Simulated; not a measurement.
# H2O3 (trioxidane): revPBE/STO-3G

Aim: the electronic atomisation energy of H2O3 (trioxidane) at revPBE/STO-3G, from 3 runs. 

The calculation is run with an electronic-structure code.

29 further runs of the same task are left out: 1 that didn't finish, 28 set aside as unsound or not needed.

**1. The system as given**

The species is H2O3 (5 atoms), meant as a singlet with charge 0. As SMILES, `OOO`. Geometry: relaxed at GFN2-xTB. This is a higher conformer, about 11 kJ/mol above the lowest found by a separate search.

Bond lengths: O1–O2 1.390 Å, O2–O3 1.391 Å, O1–H4 0.972 Å, O3–H5 0.972 Å. Angles: O1–O2–O3 110.7°, O2–O1–H4 106.7°, O2–O3–H5 106.5°.

**2. A single-point energy at revPBE/STO-3G**

The input, input.yaml:

```yaml
crystal:
  periodic: [false, false, false]
  atoms:
    - symbol: O
      position_ang: [-0.984020, -0.692710, -0.137760]
    - symbol: O
      position_ang: [-0.127030, -0.049090, 0.747210]
    - symbol: O
      position_ang: [1.176430, -0.056790, 0.262120]
    - symbol: H
      position_ang: [-1.378730, -0.001520, -0.695970]
    - symbol: H
      position_ang: [1.313340, 0.800110, -0.175600]
basis:
  gaussian:
    orbitals: STO-3G
hamiltonian:
  xc: {name: revPBE}
accuracy: high
```

On the command line:

```bash
$ dft run input.yaml --threads 1 --pin off --max-ram 2610MiB --events-out events.jsonl --progress --plain --runs-dir runs
```

What it wrote:

```text
Warning: RAYON_NUM_THREADS=1 ignored (pool sized by the plan → 1); use --threads N
Functional definition: revPBE
  name "revPBE"
  parameter kappa = 1.245
  parameter beta = 0.06672455060314922
  exchange = pbe_x(kappa = kappa, mu = beta*pi^2/3)
  correlation = pbe_c(beta = beta)
297 factors; integrals over basis functions are off by at most 2.6e-8 eV
mean field evaluation 1: about -6082.3091 eV, gradient 1.3e1 eV
mean field evaluation 2: about -6081.9829 eV, gradient 1.9e1 eV
mean field evaluation 4: about -6082.9636 eV, gradient 5.4e-1 eV
mean field evaluation 8: about -6082.9086 eV, gradient 2.3e-3 eV
mean field evaluation 16: about -6082.9086 eV, gradient 2.9e-8 eV
mean field -6082.90857754 eV, -223.5427670809 hartree, gradient 6.6e-8 eV, S^2 0.000000; 0 other end points of the search recorded, 0 dependent functions left out
reference -6082.90857940 eV, -223.5427671493 hartree; 13, 13 occupied and 4, 4 virtual orbitals, 297 factors
Total energy: -6082.90857940 eV, -223.5427671493 hartree
```

It took 1.1 s on 1 thread of Intel Xeon Platinum 8259CL at 2.50GHz (Skylake/Cascade Lake), shared host; peak memory 0.11 GiB.

**3. The H atom**

The input, job.yaml:

```yaml
crystal:
  periodic: [false, false, false]
  atoms:
    - symbol: H
      position_ang: [0.000000, 0.000000, 0.000000]
basis:
  gaussian:
    orbitals: STO-3G
magnetization:
  spin_polarized: true
  initial_magnetization: 1
hamiltonian:
  xc: {name: revPBE}
accuracy: high
```

Run the same way, it converges to -0.47010 Eh (log not shown).

**4. The O atom at the same level**

The input, input.yaml:

```yaml
basis:
  gaussian:
    orbitals: STO-3G
crystal:
  periodic: [false, false, false]
  atoms:
    - {symbol: O, position_ang: [0.000000, 0.000000, 0.000000]}
magnetization:
  spin_polarized: true
  initial_magnetization: 2
hamiltonian:
  xc: {name: revPBE}
accuracy: high
```

Run the same way, it converges to -74.01699 Eh (log not shown).

**5. Outcome**

Level: revPBE/STO-3G.

```
                     quantity          value
       molecule: total energy  -223.54277 Eh
         H atom: total energy    -0.47010 Eh
                 H atom: ⟨S²⟩          0.750
         O atom: total energy   -74.01699 Eh
                 O atom: ⟨S²⟩          2.000
electronic atomisation energy      15.010 eV
```

What this shows: Taking the molecule apart into free atoms costs 15.01 eV (346 kcal/mol), before zero-point energy and without spin-orbit coupling. In a minimal basis such a difference can be off by several eV, whatever the method.
